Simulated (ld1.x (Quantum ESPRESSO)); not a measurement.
**Pseudopotential generation for S: PAW, LDA (PZ)**

Do these settings give a usable potential? It is generated, then checked for transferability, scattering, ghosts and hardness.

Method: ld1.x (Quantum ESPRESSO) 7.5, LDA (PZ), non-relativistic.

## Step 1: The design

Typed settings, in words:

| Property | Result |
| --- | --- |
| element | sulfur (S, Z = 16) |
| type | PAW |
| frozen core | [Ne] |
| valence charge | 6 |
| reference configuration | 3s2 3p4 |
| partial waves | 3s (bound): rcut 1.05, rcutus 1.20 bohr; 3s channel at -0.3 Ry: rcut 1.05, rcutus 1.20 bohr; 3p (bound): rcut 1.05, rcutus 1.45 bohr; 3p channel at 2.45 Ry: rcut 1.05, rcutus 1.45 bohr; 3d channel at 0.05 Ry: rcut 1.30, rcutus 1.40 bohr; 3d channel at 0.35 Ry: rcut 1.30, rcutus 1.40 bohr |
| local potential | all-electron potential smoothed inside 1.05 bohr (lloc = -2) |
| core correction | not asked for |
| augmentation charge | PSQ, radius 0.90 bohr |

The outer shells as boxes (Hund's rule for the drawing; the calculation is spin-unpolarised):

```
[Ne] core
3s [↑↓]
3p [↑↓][↑ ][↑ ]
```

An earlier all-electron run gives the scale for the radii.

All-electron outer shells of the reference configuration (LDA (PZ), non-relativistic, ld1.x):

| shell | level (eV) | outermost node (bohr) | outermost maximum (bohr) |
| --- | --- | --- | --- |
| 2s | -209.52 | 0.13 | 0.39 |
| 2p | -156.50 | – | 0.33 |
| 3s | -17.17 | 0.60 | 1.40 |
| 3p | -7.12 | 0.58 | 1.59 |

## Step 2: The generation run

S.in reads:

```
 &input
   title='S', zed=16., rel=0, dft='PZ', iswitch=3,
   config='[Ne] 3s2 3p4 3d-2',
   nld=3, rlderiv=1.60, eminld=-3.0, emaxld=5.0, deld=0.02
 /
 &inputp
   pseudotype=3, lpaw=.true., tm=.true., lloc=-2, rcloc=1.05,
   nlcc=.false.,
   which_augfun='PSQ', rmatch_augfun=0.90,
   file_pseudopw='S.UPF', file_wfcaegen='ae.wfc', file_wfcncgen='nc.wfc', file_beta='beta', file_chi='chi', file_wfcusgen='us.wfc'
 /
6
3S  1  0   2.00   0.00  1.05  1.20  0.0
3S  1  0   0.00  -0.30  1.05  1.20  0.0
3P  2  1   4.00   0.00  1.05  1.45  0.0
3P  2  1   0.00   2.45  1.05  1.45  0.0
3D  3  2  -2.00   0.05  1.30  1.40  0.0
3D  3  2  -2.00   0.35  1.30  1.40  0.0
 &test
   configts(1)='3s2 3p4'
 /
```

Run with:

```
ld1.x < S.in > S.out
```

Output in S.out (without the banner and most projector matrices):

```text
     Program LD1 v.7.5
     --------------------------- All-electron run ----------------------------

     S

     atomic number is 16.00
     dft =PZ   lsd =0 sic =0 latt =0  beta=0.20 tr2=1.0E-14
     Exchange-correlation= PZ
                           (   1   1   0   0   0   0   0)
     mesh =1151 r(mesh) =  99.72449 a.u. xmin = -7.00 dx = 0.01250
     1 Ry =  13.60569312 eV

     n l     nl                  e(Ry)          e(Ha)          e(eV)
     1 0     1S 1( 2.00)      -175.5813       -87.7907     -2388.9053
     2 0     2S 1( 2.00)       -15.3997        -7.6999      -209.5242
     2 1     2P 1( 6.00)       -11.5025        -5.7512      -156.4991
     3 0     3S 1( 2.00)        -1.2619        -0.6310       -17.1691
     3 1     3P 1( 4.00)        -0.5236        -0.2618        -7.1244

     final scf error:  9.7E-15 reached in  26 iterations

     Etot =    -793.418610 Ry,    -396.709305 Ha,  -10795.010119 eV

     Ekin =     791.753370 Ry,     395.876685 Ha,   10772.353382 eV
     Encl =   -1890.262035 Ry,    -945.131017 Ha,  -25718.325166 eV
     Eh   =     353.357456 Ry,     176.678728 Ha,    4807.673113 eV
     Exc  =     -48.267401 Ry,     -24.133701 Ha,    -656.711450 eV

     normalization and overlap integrals

     s(1S/1S) =  1.000000  <r> =   0.0976  <r2> =    0.0128  r(max) =   0.0641
     s(2S/2S) =  1.000000  <r> =   0.4831  <r2> =    0.2778  r(max) =   0.3926
     s(2P/2P) =  1.000000  <r> =   0.4441  <r2> =    0.2467  r(max) =   0.3254
     s(3S/3S) =  1.000000  <r> =   1.6999  <r2> =    3.3708  r(max) =   1.4048
     s(3P/3P) =  1.000000  <r> =   2.0724  <r2> =    5.1835  r(max) =   1.5919

     ------------------------ End of All-electron run ------------------------

     --------------------- Generating PAW atomic setup --------------------

      Generating local potential from pseudized AE potential:
      Matching radius rcloc =   1.0500
      Enforcing V''(0)=0 (lloc=-2)

      Local pseudo, rcloc= 1.054 Estimated cut-off energy=    27.31 Ry

      Computing core charge for PAW:

       r > 0.88 : true rho core
       r < 0.88 : rho core = a sin(br)/r    a=   5.61  b=   3.05

      Integrated core pseudo-charge :   2.09
      Wfc-us  3S rcutus= 1.194  Estimated cut-off energy=    29.25 Ry
      Wfc-us  3S rcutus= 1.194  Estimated cut-off energy=    30.42 Ry
      Wfc-us  3P rcutus= 1.459  Estimated cut-off energy=    34.65 Ry
      Wfc-us  3P rcutus= 1.459  Estimated cut-off energy=    40.93 Ry
      Wfc-us  3D rcutus= 1.387  Estimated cut-off energy=    55.20 Ry
      Wfc-us  3D rcutus= 1.387  Estimated cut-off energy=    55.62 Ry

     Required augmentation: PSQ   radius:    0.900000

     Q pseudized with Bessel functions
     Expected ecutrho=     532.0038 due to l1=  2   l2=  2

     Estimated PAW energy =  -63.293546 Ryd

     The PAW screened D coefficients
     0.80366     0.91227     0.00000     0.00000     0.00000     0.00000
     0.91227     1.03330     0.00000     0.00000     0.00000     0.00000
     0.00000     0.00000     0.53373     0.61841     0.00000     0.00000
     0.00000     0.00000     0.61841     0.72575     0.00000     0.00000
     0.00000     0.00000     0.00000     0.00000    -0.13345    -0.13628
     0.00000     0.00000     0.00000     0.00000    -0.13628    -0.13893

     The PAW descreened D coefficients (US)
     1.24607     1.35832     0.00000     0.00000     0.00000     0.00000
     1.35832     1.48039     0.00000     0.00000     0.00000     0.00000
     0.00000     0.00000     0.59204     0.62059     0.00000     0.00000
     0.00000     0.00000     0.62059     0.66205     0.00000     0.00000
     0.00000     0.00000     0.00000     0.00000     0.02894     0.03837
     0.00000     0.00000     0.00000     0.00000     0.03837     0.04655

     ------------------- End of pseudopotential generation -------------------

     [... the all-electron block is printed once more ...]


     Computing logarithmic derivative in   1.60188
     Computing logarithmic derivative in   1.60188
     Computing the partial wave expansion
     R is outside the sphere for l=    0 j= 0.00
     R is outside the sphere for l=    0 j= 0.00
     R is outside the sphere for l=    1 j= 0.00
     R is outside the sphere for l=    1 j= 0.00
     R is outside the sphere for l=    2 j= 0.00
     R is outside the sphere for l=    2 j= 0.00

     ---------------------- Testing the pseudopotential ----------------------

     S

     atomic number is 16.00   valence charge is  6.00
     dft = SLA  PZ   NOGX NOGC   lsd =0 sic =0 latt =0  beta=0.20 tr2=1.0E-14
     mesh =1151 r(mesh) =  99.72449 xmin = -7.00 dx = 0.01250

     n l     nl             e AE (Ry)        e PS (Ry)    De AE-PS (Ry)
     1 0     3S   1( 2.00)       -1.26190       -1.26190        0.00000
     2 1     3P   1( 4.00)       -0.52363       -0.52363        0.00000

     eps = 6.3E-23  iter =  1

     Etot =    -793.418610 Ry,    -396.709305 Ha,  -10795.010119 eV
     Etotps =   -63.293546 Ry,     -31.646773 Ha,    -861.152565 eV

     Ekin =      26.625172 Ry,      13.312586 Ha,     362.253922 eV
     Encl =     -58.478422 Ry,     -29.239211 Ha,    -795.639464 eV
     Ehrt =      16.826369 Ry,       8.413185 Ha,     228.934418 eV
     Ecxc =     -48.266666 Ry,     -24.133333 Ha,    -656.701440 eV

     ---------------------- End of pseudopotential test ----------------------
```

Run time: 3 s. Hardware: 1 thread, shared host. This counts the later configuration tests of the new file too.

All-electron and pseudo partial waves u(r) = r·R(r), from the program's wave files:

```csv
r (bohr),3p AE,3p PS
0.072,-0.1044,0.0051
0.145,-0.2453,0.0204
0.217,-0.3222,0.0449
0.290,-0.3304,0.0784
0.362,-0.2856,0.1187
0.435,-0.2056,0.1653
0.507,-0.1077,0.2155
0.580,-0.0003,0.2690
0.652,0.1058,0.3228
0.725,0.2085,0.3769
0.798,0.3033,0.4292
0.870,0.3872,0.4781
0.942,0.4609,0.5236
1.015,0.5252,0.5656
1.088,0.5790,0.6031
1.160,0.6226,0.6355
1.232,0.6574,0.6632
1.305,0.6845,0.6864
1.378,0.7042,0.7045
1.450,0.7172,0.7172
1.522,0.7245,0.7245
1.595,0.7270,0.7270
1.668,0.7252,0.7252
1.740,0.7198,0.7198
1.812,0.7115,0.7115
1.885,0.7004,0.7004
```

## Step 3: Testing the new file in other configurations

S.test.in reads:

```
 &input
   title='S', zed=16., rel=0, dft='PZ', iswitch=2,
   config='[Ne] 3s2 3p4 3d-2'
 /
 &test
   file_pseudo='S.UPF', nconf=10,
   configts(1)='3s2 3p4',
   configts(2)='3s2 3p3',
   configts(3)='3s2 3p2',
   configts(4)='3s2 3p1',
   configts(5)='3s1 3p5',
   configts(6)='3s2 3p4.3',
   configts(7)='3s2 3p0',
   configts(8)='3s2 3p3.5',
   configts(9)='3s2 3p4', lsdts(9)=1,
   configts(10)='3s2 3p3', lsdts(10)=1
 /
```

Run with:

```
ld1.x < S.test.in > S.test.out
```

S.test.out, the pseudopotential blocks:

```text
     ---------------------- Testing the pseudopotential ----------------------

     S

     atomic number is 16.00   valence charge is  6.00
     dft =SLA  PZ   NOGX NOGC   lsd =0 sic =0 latt =0  beta=0.20 tr2=1.0E-14
     mesh =1151 r(mesh) =  99.72449 xmin = -7.00 dx = 0.01250

     n l     nl             e AE (Ry)        e PS (Ry)    De AE-PS (Ry)
     1 0     3S   1( 2.00)       -1.26190       -1.26190        0.00000
     2 1     3P   1( 4.00)       -0.52363       -0.52363        0.00000

     eps = 1.7E-21  iter =  1

     Etot =    -793.418610 Ry,    -396.709305 Ha,  -10795.010119 eV
     Etotps =   -63.293546 Ry,     -31.646773 Ha,    -861.152565 eV

     Ekin =      26.625172 Ry,      13.312586 Ha,     362.253922 eV
     Encl =     -58.478422 Ry,     -29.239211 Ha,    -795.639464 eV
     Ehrt =      16.826369 Ry,       8.413185 Ha,     228.934418 eV
     Ecxc =     -48.266666 Ry,     -24.133333 Ha,    -656.701440 eV

     ---------------------- End of pseudopotential test ----------------------

     ---------------------- Testing the pseudopotential ----------------------

     S

     [...]
     n l     nl             e AE (Ry)        e PS (Ry)    De AE-PS (Ry)
     1 0     3S   1( 2.00)       -2.02178       -2.02220        0.00042
     2 1     3P   1( 3.00)       -1.24183       -1.24215        0.00033

     eps = 8.0E-16  iter = 14

     Etot =    -792.545720 Ry,    -396.272860 Ha,  -10783.133859 eV
     Etotps =   -62.420554 Ry,     -31.210277 Ha,    -849.274899 eV
     dEtot_ae =       0.872889 Ry
     dEtot_ps =       0.872992 Ry,   Delta E=      -0.000103 Ry

     [...]
     ---------------------- End of pseudopotential test ----------------------

     ---------------------- Testing the pseudopotential ----------------------

     S

     [...]
     n l     nl             e AE (Ry)        e PS (Ry)    De AE-PS (Ry)
     1 0     3S   1( 2.00)       -2.88541       -2.88709        0.00168
     2 1     3P   1( 2.00)       -2.06422       -2.06592        0.00170

     eps = 6.3E-16  iter = 10

     Etot =    -790.900413 Ry,    -395.450206 Ha,  -10760.748309 eV
     Etotps =   -60.774371 Ry,     -30.387185 Ha,    -826.877440 eV
     dEtot_ae =       2.518197 Ry
     dEtot_ps =       2.519175 Ry,   Delta E=      -0.000979 Ry

     [...]
     ---------------------- End of pseudopotential test ----------------------

     ---------------------- Testing the pseudopotential ----------------------

     S

     [...]
     n l     nl             e AE (Ry)        e PS (Ry)    De AE-PS (Ry)
     1 0     3S   1( 2.00)       -3.83099       -3.83565        0.00466
     2 1     3P   1( 1.00)       -2.97086       -2.97632        0.00545  !

     eps = 1.8E-15  iter = 20

     Etot =    -788.389243 Ry,    -394.194621 Ha,  -10726.582096 eV
     Etotps =   -58.259912 Ry,     -29.129956 Ha,    -792.666478 eV
     dEtot_ae =       5.029367 Ry
     dEtot_ps =       5.033635 Ry,   Delta E=      -0.004268 Ry

     [...]
     ---------------------- End of pseudopotential test ----------------------

     ---------------------- Testing the pseudopotential ----------------------

     S

     [...]
     n l     nl             e AE (Ry)        e PS (Ry)    De AE-PS (Ry)
     1 0     3S   1( 1.00)       -1.31052       -1.31060        0.00008
     2 1     3P   1( 5.00)       -0.56284       -0.56288        0.00004

     eps = 4.3E-15  iter = 13

     Etot =    -792.675560 Ry,    -396.337780 Ha,  -10784.900413 eV
     Etotps =   -62.550471 Ry,     -31.275235 Ha,    -851.042509 eV
     dEtot_ae =       0.743050 Ry
     dEtot_ps =       0.743075 Ry,   Delta E=      -0.000026 Ry

     [...]
     ---------------------- End of pseudopotential test ----------------------

     ---------------------- Testing the pseudopotential ----------------------

     S

     [...]
     n l     nl             e AE (Ry)        e PS (Ry)    De AE-PS (Ry)
     1 0     3S   1( 2.00)       -1.05980       -1.05977       -0.00003
     2 1     3P   1( 4.30)       -0.33352       -0.33351       -0.00001

     eps = 3.8E-15  iter =  9

     Etot =    -793.546842 Ry,    -396.773421 Ha,  -10796.754806 eV
     Etotps =   -63.421777 Ry,     -31.710888 Ha,    -862.897231 eV
     dEtot_ae =      -0.128232 Ry
     dEtot_ps =      -0.128231 Ry,   Delta E=      -0.000002 Ry

     [...]
     ---------------------- End of pseudopotential test ----------------------
```

4 tests gave no usable energy difference (3s2 3p0; 3s2 3p3.5); the test run stopped with "negative rho".

Excitation and ionisation energies from 3s2 3p4, with the error of the potential.

```csv
valence configuration,charge,ΔE all-electron (eV),error AE − PS (meV)
3s2 3p3,+1,11.876,-1.4
3s2 3p2,+2,34.262,-13
3s2 3p1,+3,68.428,-58
3s1 3p5,0,10.110,-0.4
3s2 3p4.3,-0.3,-1.745,0.0
```

## Step 4: Scattering by logarithmic derivatives

Taken from the files of the generation run. The phase is arctan(r·u′/u) with u = r·R, unwrapped, with energies in Ry. A pole is an energy at which the radial function vanishes at the test radius. The pseudo phase is shifted by a multiple of π to meet the all-electron one at the reference energy. Levels narrower than the energy grid can be missing from the poles. Where the grid stepped over a known ghost or core level, its pole and its step of π were put in at the level's energy. The last column is the largest difference on the grid between −1 and +1 Ry.

```tsv
channel	radius (bohr)	reference (Ry)	poles AE	poles PS	window around the reference with phases within 0.05 rad (Ry)	largest difference near zero (rad)
s	1.60	-1.26	3.26	-2.21, 3.29	above -2.2	0.000
p	1.60	-0.52	4.33	4.33	the whole range	0.000
d	1.60	0.05	4.87	4.88	the whole range	0.000
```

Phases (rad) along the scan:

```
E (Ry)    s AE    s PS    d AE    d PS
 -3.00   0.850   3.990   1.222   1.222
 -2.52   0.657   3.796   1.194   1.194
 -2.04   0.344   0.346   1.159   1.159
 -1.56  -0.115  -0.115   1.113   1.113
 -1.08  -0.589  -0.589   1.052   1.052
 -0.60  -0.926  -0.926   0.965   0.965
 -0.12  -1.134  -1.134   0.833   0.833
  0.36  -1.266  -1.266   0.616   0.616
  0.84  -1.356  -1.356   0.247   0.247
  1.32  -1.421  -1.421  -0.283  -0.283
  1.80  -1.470  -1.470  -0.765  -0.765
  2.28  -1.509  -1.509  -1.070  -1.070
  2.76  -1.542  -1.541  -1.251  -1.251
  3.24  -1.569  -1.568  -1.366  -1.366
  3.72  -1.594  -1.593  -1.446  -1.446
  4.20  -1.617  -1.615  -1.506  -1.506
  4.68  -1.638  -1.635  -1.554  -1.553
```

## Step 5: Cutoff and ghost test in a Bessel basis

A separate test, outside the generator: the pseudo-atom's Hamiltonian at the reference potential is diagonalised in spherical Bessel functions j_l(qr) that vanish at 20 bohr, with q² up to the cutoff.

All-electron valence levels (Ry): 3s -1.2619, 3p -0.5236. The lowest levels of each channel (Ry) by cutoff; the last column sums, over occupied levels, occupation times the distance from the level at 400 Ry. A positive value at high cutoff is not a bound level.

| cutoff (Ry) | s #1 | s #2 | p #1 | d #1 | f #1 | Σ f·Δε (mRy) |
| --- | --- | --- | --- | --- | --- | --- |
| 8 | -1.2369 | -0.0247 | -0.4917 | 0.0719 | 0.1179 | 178.1 |
| 15 | -1.2547 | -0.0250 | -0.5218 | 0.0717 | 0.1179 | 21.8 |
| 18 | -1.2594 | -0.0250 | -0.5227 | 0.0716 | 0.1179 | 9.0 |
| 21 | -1.2607 | -0.0251 | -0.5231 | 0.0716 | 0.1179 | 4.9 |
| 35 | -1.7097 | -1.2612 | -0.5235 | 0.0715 | 0.1179 | 1.9 |
| 45 | -2.1003 | -1.2614 | -0.5236 | 0.0714 | 0.1179 | 1.1 |
| 50 | -2.1363 | -1.2617 | -0.5236 | 0.0714 | 0.1179 | 0.7 |
| 60 | -2.1392 | -1.2618 | -0.5236 | 0.0714 | 0.1179 | 0.3 |
| 400 | -2.2094 | -1.2619 | -0.5237 | 0.0714 | 0.1179 | 0.0 |

The sum stays within 10 mRy from 18 Ry and within 1 mRy from 50 Ry. The sum leaves out empty levels, which can need more. Ghost test: ghost state, bound below the all-electron valence or empty levels of the same l: s at -30.1 eV.

## Step 6: Results

| quantity | value |
| --- | --- |
| cutoffs for 10 and 1 mRy, occupied levels | 18 Ry and 50 Ry |
| bound ghosts | s at -30.06 eV |
| largest test error (AE − PS) | -58 meV, for 3s2 3p1 (4 tests unsolved) |
| largest phase difference near zero energy, channels read | 0.000 rad |
| lowest eigenvalue of the overlap (Bessel basis) | 0.599 (s) |
| density cutoff estimated by the generator | 532 Ry |

In words: It has a bound ghost (s), a state that the atom doesn't have, and that rules the file out. The worst unpolarised test, 3s2 3p1, is off by 58 meV on 68.4 eV; by total energies transferability rates as fair where solved. That test lies far up in energy; among those under 40 eV, nearer to bonding, the largest error is 13 meV. The test run broke off, so later configurations gave nothing; the verdict rests on few tests. The potential is soft on the atom at that tolerance: the looser tolerance needs 18 Ry. The tighter tolerance needs 50 Ry, and converged work needs a cutoff nearer that. The slowest occupied level is 3s: taken alone it needs 25 Ry to come within 1 mRy, against 18 Ry for 3p. Near zero energy the phases of the channels with partial waves agree within 0.001 rad. The pseudo curves have a pole with no partner nearby in the atom's: s at -2.21 Ry. These are tests on the free atom; a crystal test is still owed.
